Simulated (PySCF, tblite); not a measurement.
# CHAsNO+: diradical character, part 3 of 4

tblite 0.8.0 and PySCF 2.14.0. Atoms count from 0.

## (12) Diradical character: CASSCF and SC-NEVPT2/def2-SVP (2,2), geometry of multiplicity 3

Job settings and geometry (Å):

```
{"job": {"kind": "cas", "basis": "def2-SVP", "active": "empty", "max": 8, "max_cycle": 20}, "charge": 1, "high_spin_multiplicity": 3}
As     1.485101    -0.722128    -0.135537
N     -0.092918     0.036012     0.021754
C     -1.309873     0.118133    -0.117952
O     -2.445008     0.244848    -0.222615
H      2.380042     0.328841     0.548878
```

Level: CASSCF and SC-NEVPT2/def2-SVP spin states, gas phase.

The log of the run:

```text
start orbitals: natural orbitals of the high-spin HF determinant (converged)
active space: 2 electrons in 2 orbitals, 26 closed; orbitals optimised for multiplicities 3 1
macro   0  E = -2400.6284359736  dE =  0.000e+00  |g| = 3.776e-01
macro   1  E = -2400.6548781481  dE = -2.644e-02  |g| = 2.211e-01
macro   2  E = -2400.7154994986  dE = -6.062e-02  |g| = 5.119e-01
macro   3  E = -2400.8563638724  dE = -1.409e-01  |g| = 7.837e-01
macro   4  E = -2401.0416558333  dE = -1.853e-01  |g| = 4.676e-01
macro   5  E = -2401.1180062349  dE = -7.635e-02  |g| = 1.733e-01
macro   6  E = -2401.1227437810  dE = -4.738e-03  |g| = 7.016e-02
macro   7  E = -2401.1243966046  dE = -1.653e-03  |g| = 5.335e-02
macro   8  E = -2401.1253555595  dE = -9.590e-04  |g| = 4.163e-02
macro   9  E = -2401.1269813109  dE = -1.626e-03  |g| = 5.334e-02
macro  10  E = -2401.1281414436  dE = -1.160e-03  |g| = 4.730e-02
macro  11  E = -2401.1303306793  dE = -2.189e-03  |g| = 2.270e-01
macro  12  E = -2401.1338958029  dE = -3.565e-03  |g| = 2.870e-01
macro  13  E = -2401.1391389643  dE = -5.243e-03  |g| = 3.300e-01
macro  14  E = -2401.1453333641  dE = -6.194e-03  |g| = 3.325e-01
macro  15  E = -2401.1772610262  dE = -3.193e-02  |g| = 2.090e-01
macro  16  E = -2401.2037757558  dE = -2.651e-02  |g| = 2.563e-01
macro  17  E = -2401.2110448617  dE = -7.269e-03  |g| = 1.712e-01
macro  18  E = -2401.2156731650  dE = -4.628e-03  |g| = 7.368e-02
macro  19  E = -2401.2172033968  dE = -1.530e-03  |g| = 3.440e-02
macro  20  E = -2401.2172855949  dE = -8.220e-05  |g| = 2.109e-02
CASSCF not converged, mean energy = -2401.2172855949
2S+1 = 3  root 0  E(CAS) = -2401.18793996  E(NEVPT2) = -2401.84897651  occupations 1.000 1.000
2S+1 = 1  root 0  E(CAS) = -2401.24663123  E(NEVPT2) = -2401.91027773  occupations 1.953 0.047
2S+1 = 1  root 1  E(CAS) = -2401.10351536  E(NEVPT2) = -2401.80867436  occupations 1.004 0.996
2S+1 = 1  root 2  E(CAS) = -2400.96772362  E(NEVPT2) = -2401.67291959  occupations 1.953 0.047
```

Run time: 3.5 s. Hardware: 1 thread of Arm Neoverse N1, shared host; peak memory 0.37 GiB.

What is wrong: the input is at fault (active space started from empty orbitals), so numbers printed on the way are no properties; the log names what stopped the run.

## (13) Diradical character: CASSCF and SC-NEVPT2/def2-SVP (2,2), geometry of multiplicity 1

Job settings and geometry (Å):

```
{"job": {"kind": "cas", "basis": "def2-SVP", "active": "magnetic"}, "charge": 1, "high_spin_multiplicity": 3}
As     1.452580    -0.753101    -0.144959
N     -0.045414     0.095577     0.061735
C     -1.267452     0.115065    -0.123107
O     -2.397754     0.211681    -0.253365
H      2.275385     0.336484     0.554224
```

Level: CASSCF and SC-NEVPT2/def2-SVP spin states, gas phase.

The log of the run:

```text
start orbitals: natural orbitals of the high-spin HF determinant (converged)
active space: 2 electrons in 2 orbitals, 26 closed; orbitals optimised for multiplicities 3 1
macro   0  E = -2401.2082490880  dE =  0.000e+00  |g| = 1.906e-01
macro   1  E = -2401.2131093655  dE = -4.860e-03  |g| = 1.036e-01
macro   2  E = -2401.2153378325  dE = -2.228e-03  |g| = 5.038e-02
macro   3  E = -2401.2162828092  dE = -9.450e-04  |g| = 3.787e-02
macro   4  E = -2401.2165552565  dE = -2.724e-04  |g| = 2.272e-02
macro   5  E = -2401.2166465750  dE = -9.132e-05  |g| = 1.082e-02
macro   6  E = -2401.2166680058  dE = -2.143e-05  |g| = 4.918e-03
macro   7  E = -2401.2166724295  dE = -4.424e-06  |g| = 2.043e-03
macro   8  E = -2401.2166734692  dE = -1.040e-06  |g| = 1.051e-03
macro   9  E = -2401.2166736334  dE = -1.642e-07  |g| = 4.803e-04
macro  10  E = -2401.2166736660  dE = -3.264e-08  |g| = 1.945e-04
CASSCF converged, mean energy = -2401.2166736660
2S+1 = 3  root 0  E(CAS) = -2401.18428619  E(NEVPT2) = -2401.84672334  occupations 1.000 1.000
2S+1 = 1  root 0  E(CAS) = -2401.24906114  E(NEVPT2) = -2401.91307071  occupations 1.959 0.041
2S+1 = 1  root 1  E(CAS) = -2401.10298469  E(NEVPT2) = -2401.80776315  occupations 1.000 1.000
2S+1 = 1  root 2  E(CAS) = -2400.96247321  E(NEVPT2) = -2401.66797859  occupations 1.959 0.041
D(spin-spin) = 0.1999 cm-1, E/D = 0.319
D(spin-orbit) = -8.1717 cm-1, D(total) = -7.9730 cm-1, E/D = 0.008
```

Wall time 4.2 s (1 thread of Arm Neoverse N1, shared host); peak memory 0.37 GiB.

Key values:

| quantity | value |
| --- | --- |
| low less high spin (NEVPT2) | -41.6 kcal/mol |
| diradical index y0 | 0.04 |
| zero-field D | -7.973 cm⁻¹ |

## (14) Diradical character: CASSCF and SC-NEVPT2/def2-SVP (6,6), geometry of multiplicity 1

Job settings and geometry (Å):

```
{"job": {"kind": "cas", "basis": "def2-SVP", "active": "natural", "max": 8, "thr": 0.006, "orbitals": "average"}, "charge": 1, "high_spin_multiplicity": 3}
As     1.452580    -0.753101    -0.144959
N     -0.045414     0.095577     0.061735
C     -1.267452     0.115065    -0.123107
O     -2.397754     0.211681    -0.253365
H      2.275385     0.336484     0.554224
```

With the program's defaults for keys left out, this is: CASSCF and SC-NEVPT2/def2-SVP spin states, gas phase.

The log of the run:

```text
start orbitals: natural orbitals of the high-spin HF determinant (converged)
active space: 6 electrons in 6 orbitals, 24 closed; orbitals optimised for multiplicities 3 1
macro   0  E = -2401.2444629433  dE =  0.000e+00  |g| = 1.639e-01
macro   1  E = -2401.2513149365  dE = -6.852e-03  |g| = 5.136e-02
macro   2  E = -2401.2534350246  dE = -2.120e-03  |g| = 3.782e-02
macro   3  E = -2401.2538199861  dE = -3.850e-04  |g| = 2.156e-02
macro   4  E = -2401.2540181097  dE = -1.981e-04  |g| = 1.287e-02
macro   5  E = -2401.2540774117  dE = -5.930e-05  |g| = 9.609e-03
macro   6  E = -2401.2541326086  dE = -5.520e-05  |g| = 6.244e-03
macro   7  E = -2401.2541997918  dE = -6.718e-05  |g| = 1.048e-02
macro   8  E = -2401.2543862864  dE = -1.865e-04  |g| = 3.276e-02
macro   9  E = -2401.2545441197  dE = -1.578e-04  |g| = 3.872e-02
macro  10  E = -2401.2549546274  dE = -4.105e-04  |g| = 3.483e-02
macro  11  E = -2401.2551706081  dE = -2.160e-04  |g| = 2.594e-02
macro  12  E = -2401.2552743026  dE = -1.037e-04  |g| = 1.195e-02
macro  13  E = -2401.2553185899  dE = -4.429e-05  |g| = 8.442e-03
macro  14  E = -2401.2553487556  dE = -3.017e-05  |g| = 7.555e-03
macro  15  E = -2401.2553639215  dE = -1.517e-05  |g| = 2.367e-03
macro  16  E = -2401.2553799960  dE = -1.607e-05  |g| = 4.059e-03
macro  17  E = -2401.2553865340  dE = -6.538e-06  |g| = 3.837e-03
macro  18  E = -2401.2553921181  dE = -5.584e-06  |g| = 1.521e-03
macro  19  E = -2401.2553941384  dE = -2.020e-06  |g| = 7.611e-04
macro  20  E = -2401.2553955406  dE = -1.402e-06  |g| = 1.220e-03
macro  21  E = -2401.2553961884  dE = -6.478e-07  |g| = 9.368e-04
macro  22  E = -2401.2553964501  dE = -2.617e-07  |g| = 4.520e-04
macro  23  E = -2401.2553965113  dE = -6.117e-08  |g| = 2.571e-04
CASSCF converged, mean energy = -2401.2553965113
2S+1 = 3  root 0  E(CAS) = -2401.22612738  E(NEVPT2) = -2401.83994009  occupations 1.981 1.957 1.004 1.000 0.042 0.017
2S+1 = 3  root 1  E(CAS) = -2401.00685938  E(NEVPT2) = -2401.68937907  occupations 1.952 1.917 1.032 1.000 0.079 0.021
2S+1 = 1  root 0  E(CAS) = -2401.28466564  E(NEVPT2) = -2401.90455819  occupations 1.987 1.965 1.952 0.041 0.039 0.016
2S+1 = 1  root 1  E(CAS) = -2401.15709860  E(NEVPT2) = -2401.80003110  occupations 1.978 1.952 1.004 1.000 0.046 0.019
2S+1 = 1  root 2  E(CAS) = -2401.02435110  E(NEVPT2) = -2401.66869545  occupations 1.966 1.962 1.921 0.104 0.039 0.007
D(spin-spin) = 0.1964 cm-1, E/D = 0.290
D(spin-orbit) = -8.6253 cm-1, D(total) = -8.4290 cm-1, E/D = 0.035
```

It took 4.7 s on 1 thread of Arm Neoverse N1, shared host; peak memory 0.37 GiB.

From this job:

| quantity | value |
| --- | --- |
| low less high spin (NEVPT2) | -40.5 kcal/mol |
| diradical index y0 | 0.04 |
| zero-field D | -8.429 cm⁻¹ |

## (15) Diradical character: HF/def2-SVP, geometry of multiplicity 1

Job settings and geometry (Å):

```
{"job": {"kind": "bs", "xc": "HF", "basis": "def2-SVP", "rks": true, "grid": 1}, "charge": 1, "high_spin_multiplicity": 3}
As     1.452580    -0.753101    -0.144959
N     -0.045414     0.095577     0.061735
C     -1.267452     0.115065    -0.123107
O     -2.397754     0.211681    -0.253365
H      2.275385     0.336484     0.554224
```

Method: HF/def2-SVP high-spin, broken-symmetry and restricted single points, gas phase.

The log of the run:

```text
high-spin state, multiplicity 3
final grid: 51856 points
cycle   1  E = -2401.0232671234  dE =  4.430e-01  |g| = 5.430e-01  |ddm| = 1.980e+00
cycle   2  E = -2401.1044035673  dE = -8.114e-02  |g| = 4.655e-01  |ddm| = 7.495e-01
cycle   3  E = -2401.1887794046  dE = -8.438e-02  |g| = 7.437e-02  |ddm| = 3.285e-01
cycle   4  E = -2401.1932124845  dE = -4.433e-03  |g| = 2.960e-02  |ddm| = 9.551e-02
cycle   5  E = -2401.1943800176  dE = -1.168e-03  |g| = 1.277e-02  |ddm| = 5.307e-02
cycle   6  E = -2401.1947291090  dE = -3.491e-04  |g| = 7.819e-03  |ddm| = 2.903e-02
cycle   7  E = -2401.1948812697  dE = -1.522e-04  |g| = 5.028e-03  |ddm| = 1.970e-02
cycle   8  E = -2401.1949526033  dE = -7.133e-05  |g| = 3.204e-03  |ddm| = 1.325e-02
cycle   9  E = -2401.1950007482  dE = -4.814e-05  |g| = 1.801e-03  |ddm| = 1.455e-02
cycle  10  E = -2401.1950154927  dE = -1.474e-05  |g| = 1.054e-03  |ddm| = 8.093e-03
cycle  11  E = -2401.1950214981  dE = -6.005e-06  |g| = 7.133e-04  |ddm| = 5.495e-03
cycle  12  E = -2401.1950235887  dE = -2.091e-06  |g| = 5.780e-04  |ddm| = 2.478e-03
cycle  13  E = -2401.1950252860  dE = -1.697e-06  |g| = 5.055e-04  |ddm| = 2.349e-03
cycle  14  E = -2401.1950274137  dE = -2.128e-06  |g| = 4.270e-04  |ddm| = 3.539e-03
cycle  15  E = -2401.1950290758  dE = -1.662e-06  |g| = 3.307e-04  |ddm| = 3.522e-03
cycle  16  E = -2401.1950307985  dE = -1.723e-06  |g| = 2.141e-04  |ddm| = 5.339e-03
cycle  17  E = -2401.1950314520  dE = -6.535e-07  |g| = 1.323e-04  |ddm| = 3.588e-03
cycle  18  E = -2401.1950316071  dE = -1.551e-07  |g| = 8.435e-05  |ddm| = 1.357e-03
cycle  19  E = -2401.1950316861  dE = -7.898e-08  |g| = 4.127e-05  |ddm| = 1.680e-03
cycle  20  E = -2401.1950316901  dE = -3.998e-09  |g| = 2.413e-05  |ddm| = 1.815e-04
converged SCF energy = -2401.1950316901

broken-symmetry state, M_S = 0, start: spins of the second site flipped
final grid: 25288 points
cycle   1  E = -2401.2068201695  dE = -4.646e-02  |g| = 7.962e-02  |ddm| = 3.240e-01
cycle   2  E = -2401.2245343239  dE = -1.771e-02  |g| = 4.821e-02  |ddm| = 1.989e-01
cycle   3  E = -2401.2327814342  dE = -8.247e-03  |g| = 3.588e-02  |ddm| = 1.356e-01
cycle   4  E = -2401.2387755367  dE = -5.994e-03  |g| = 2.326e-02  |ddm| = 1.520e-01
cycle   5  E = -2401.2413971924  dE = -2.622e-03  |g| = 1.602e-02  |ddm| = 1.035e-01
cycle   6  E = -2401.2430751155  dE = -1.678e-03  |g| = 1.007e-02  |ddm| = 1.045e-01
cycle   7  E = -2401.2439395127  dE = -8.644e-04  |g| = 7.294e-03  |ddm| = 8.531e-02
cycle   8  E = -2401.2445220538  dE = -5.825e-04  |g| = 4.762e-03  |ddm| = 8.750e-02
cycle   9  E = -2401.2448865004  dE = -3.644e-04  |g| = 2.878e-03  |ddm| = 9.389e-02
cycle  10  E = -2401.2450378290  dE = -1.513e-04  |g| = 1.690e-03  |ddm| = 7.211e-02
cycle  11  E = -2401.2450957245  dE = -5.790e-05  |g| = 9.602e-04  |ddm| = 5.148e-02
cycle  12  E = -2401.2451134121  dE = -1.769e-05  |g| = 5.820e-04  |ddm| = 2.905e-02
cycle  13  E = -2401.2451200154  dE = -6.603e-06  |g| = 2.849e-04  |ddm| = 2.175e-02
cycle  14  E = -2401.2451210041  dE = -9.887e-07  |g| = 1.878e-04  |ddm| = 6.923e-03
cycle  15  E = -2401.2451213351  dE = -3.310e-07  |g| = 1.036e-04  |ddm| = 4.795e-03
cycle  16  E = -2401.2451214089  dE = -7.380e-08  |g| = 5.650e-05  |ddm| = 3.535e-03
cycle  17  E = -2401.2451214068  dE =  2.055e-09  |g| = 3.278e-05  |ddm| = 9.085e-04
converged SCF energy = -2401.2451214068

<S^2> high spin = 2.0479, broken symmetry = 0.0000
E(HS) - E(BS) = 10993.42 cm-1
J_noodleman = -10993.42 cm-1
J_unprojected = -5496.71 cm-1
J_yamaguchi = -5368.23 cm-1

restricted closed-shell singlet
final grid: 25288 points
cycle   1  E = -2401.2403060798  dE = -1.239e-02  |g| = 1.219e-01  |ddm| = 3.147e-01
cycle   2  E = -2401.2430317061  dE = -2.726e-03  |g| = 8.114e-02  |ddm| = 1.585e-01
cycle   3  E = -2401.2446505419  dE = -1.619e-03  |g| = 1.976e-02  |ddm| = 6.296e-02
cycle   4  E = -2401.2449563026  dE = -3.058e-04  |g| = 1.214e-02  |ddm| = 3.183e-02
cycle   5  E = -2401.2451014986  dE = -1.452e-04  |g| = 3.894e-03  |ddm| = 3.146e-02
cycle   6  E = -2401.2451181856  dE = -1.669e-05  |g| = 1.775e-03  |ddm| = 1.091e-02
cycle   7  E = -2401.2451212136  dE = -3.028e-06  |g| = 4.789e-04  |ddm| = 5.428e-03
cycle   8  E = -2401.2451213817  dE = -1.681e-07  |g| = 2.058e-04  |ddm| = 9.219e-04
cycle   9  E = -2401.2451214154  dE = -3.364e-08  |g| = 6.316e-05  |ddm| = 4.599e-04
cycle  10  E = -2401.2451214200  dE = -4.648e-09  |g| = 2.072e-05  |ddm| = 1.812e-04
converged SCF energy = -2401.2451214200
```

It took 2.2 s on 1 thread of Arm Neoverse N1, shared host; peak memory 0.37 GiB.

The broken-symmetry state collapsed to a closed shell, so its J has no meaning.

Key values:

| quantity | value |
| --- | --- |
| closed shell less high spin | -31.4 kcal/mol |

## (16) Diradical character: M06-2X/def2-SVP, geometry of multiplicity 1

Job settings and geometry (Å):

```
{"job": {"kind": "bs", "xc": "M06-2X", "basis": "def2-SVP", "rks": true, "grid": 2}, "charge": 1, "high_spin_multiplicity": 3}
As     1.452580    -0.753101    -0.144959
N     -0.045414     0.095577     0.061735
C     -1.267452     0.115065    -0.123107
O     -2.397754     0.211681    -0.253365
H      2.275385     0.336484     0.554224
```

Level: M06-2X/def2-SVP high-spin, broken-symmetry and restricted single points, gas phase.

The log of the run:

```text
high-spin state, multiplicity 3
final grid: 51856 points
cycle   1  E = -2403.7075484881  dE = -1.514e-02  |g| = 7.486e-02  |ddm| = 2.580e-01
cycle   2  E = -2403.7067326159  dE =  8.159e-04  |g| = 9.478e-02  |ddm| = 1.139e-01
cycle   3  E = -2403.7101373776  dE = -3.405e-03  |g| = 2.035e-02  |ddm| = 6.599e-02
cycle   4  E = -2403.7103387541  dE = -2.014e-04  |g| = 8.644e-03  |ddm| = 2.006e-02
cycle   5  E = -2403.7104137112  dE = -7.496e-05  |g| = 3.797e-03  |ddm| = 1.388e-02
cycle   6  E = -2403.7104303170  dE = -1.661e-05  |g| = 1.579e-03  |ddm| = 6.076e-03
cycle   7  E = -2403.7104383627  dE = -8.046e-06  |g| = 1.286e-03  |ddm| = 6.467e-03
cycle   8  E = -2403.7104404941  dE = -2.131e-06  |g| = 4.038e-04  |ddm| = 2.976e-03
cycle   9  E = -2403.7104408998  dE = -4.057e-07  |g| = 1.391e-04  |ddm| = 1.573e-03
cycle  10  E = -2403.7104409504  dE = -5.065e-08  |g| = 6.030e-05  |ddm| = 5.304e-04
cycle  11  E = -2403.7104409599  dE = -9.486e-09  |g| = 1.711e-05  |ddm| = 2.590e-04
converged SCF energy = -2403.7104409599

broken-symmetry state, M_S = 0, start: spins of the second site flipped
final grid: 51856 points
cycle   1  E = -2403.7394746006  dE = -4.836e-02  |g| = 6.725e-02  |ddm| = 4.604e-01
cycle   2  E = -2403.7537354241  dE = -1.426e-02  |g| = 5.457e-02  |ddm| = 2.471e-01
cycle   3  E = -2403.7583326239  dE = -4.597e-03  |g| = 3.198e-02  |ddm| = 1.013e-01
cycle   4  E = -2403.7637289963  dE = -5.396e-03  |g| = 2.160e-02  |ddm| = 1.753e-01
cycle   5  E = -2403.7655230291  dE = -1.794e-03  |g| = 1.617e-02  |ddm| = 8.948e-02
cycle   6  E = -2403.7670449802  dE = -1.522e-03  |g| = 1.097e-02  |ddm| = 1.107e-01
cycle   7  E = -2403.7677972402  dE = -7.523e-04  |g| = 6.893e-03  |ddm| = 8.675e-02
cycle   8  E = -2403.7681973453  dE = -4.001e-04  |g| = 4.046e-03  |ddm| = 7.925e-02
cycle   9  E = -2403.7683176150  dE = -1.203e-04  |g| = 1.755e-03  |ddm| = 4.555e-02
cycle  10  E = -2403.7683473345  dE = -2.972e-05  |g| = 7.389e-04  |ddm| = 3.015e-02
cycle  11  E = -2403.7683490973  dE = -1.763e-06  |g| = 2.259e-04  |ddm| = 7.154e-03
cycle  12  E = -2403.7683491746  dE = -7.735e-08  |g| = 6.952e-05  |ddm| = 1.267e-03
cycle  13  E = -2403.7683491829  dE = -8.279e-09  |g| = 3.338e-05  |ddm| = 1.494e-04
converged SCF energy = -2403.7683491829

<S^2> high spin = 2.0114, broken symmetry = 0.0000
E(HS) - E(BS) = 12709.39 cm-1
J_noodleman = -12709.39 cm-1
J_unprojected = -6354.69 cm-1
J_yamaguchi = -6318.69 cm-1

restricted closed-shell singlet
final grid: 51856 points
cycle   1  E = -2403.7582860942  dE = -2.555e-03  |g| = 2.062e-01  |ddm| = 3.875e-01
cycle   2  E = -2403.7531603680  dE =  5.126e-03  |g| = 2.608e-01  |ddm| = 3.754e-01
cycle   3  E = -2403.7680264493  dE = -1.487e-02  |g| = 3.572e-02  |ddm| = 1.976e-01
cycle   4  E = -2403.7683143354  dE = -2.879e-04  |g| = 9.166e-03  |ddm| = 3.081e-02
cycle   5  E = -2403.7683385678  dE = -2.423e-05  |g| = 4.729e-03  |ddm| = 1.019e-02
cycle   6  E = -2403.7683478967  dE = -9.329e-06  |g| = 1.595e-03  |ddm| = 7.209e-03
cycle   7  E = -2403.7683491517  dE = -1.255e-06  |g| = 2.482e-04  |ddm| = 3.226e-03
cycle   8  E = -2403.7683491867  dE = -3.505e-08  |g| = 7.765e-05  |ddm| = 5.666e-04
cycle   9  E = -2403.7683491887  dE = -1.962e-09  |g| = 1.867e-05  |ddm| = 1.429e-04
converged SCF energy = -2403.7683491887
```

Wall time 19 s (1 thread of Arm Neoverse N1, shared host); peak memory 0.37 GiB.

The broken-symmetry state collapsed to a closed shell, so its J has no meaning.

From this job:

| quantity | value |
| --- | --- |
| closed shell less high spin | -36.3 kcal/mol |

[end of part 3 of 4]
